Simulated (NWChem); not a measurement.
Molecule: imidazole (C$_{3}$H$_{4}$N$_{2}$); SMILES c1nc[nH]c1

Computed with NWChem. Medium grid unless said otherwise, to which SCAN and Minnesota functionals are sensitive. Structure relaxed at the PBE0/def2-SVP level. Hybrids' shares of exact exchange are those that their runs print; pure functionals count as 0. The functionals differ in more than this share.

```
row                     share of exact exchange  orbital gap (eV)
----------------------  -----------------------  ----------------
PBE/def2-TZVP                              0.00              5.28
r2SCAN/def2-TZVP                           0.00              5.65
B3LYP/def2-TZVP                            0.20              6.86
PBE0/def2-TZVP                             0.25              7.32
PW6B95/def2-TZVP                           0.28              7.48
Hartree-Fock/def2-TZVP                     1.00          withheld
```

Task: Fit a straight line of the last column on the one before it, predict the withheld value, and compare with the run.

Result: 
1. Means of the 5 shown rows: x = 0.146, y = 6.518. Slope Σ(x − x̄)(y − ȳ)/Σ(x − x̄)² = 0.5383/0.07432 = 7.242; intercept 5.461.
2. The shown rows scatter about the line by 0.121 (root mean square); the largest residual is +0.19, at r2SCAN/def2-TZVP.
3. At x = 1.00 (Hartree-Fock/def2-TZVP; beyond the shown range) the line gives 12.70.
4. The run gives 12.09, -0.61 from the line, 5.0 times the scatter.
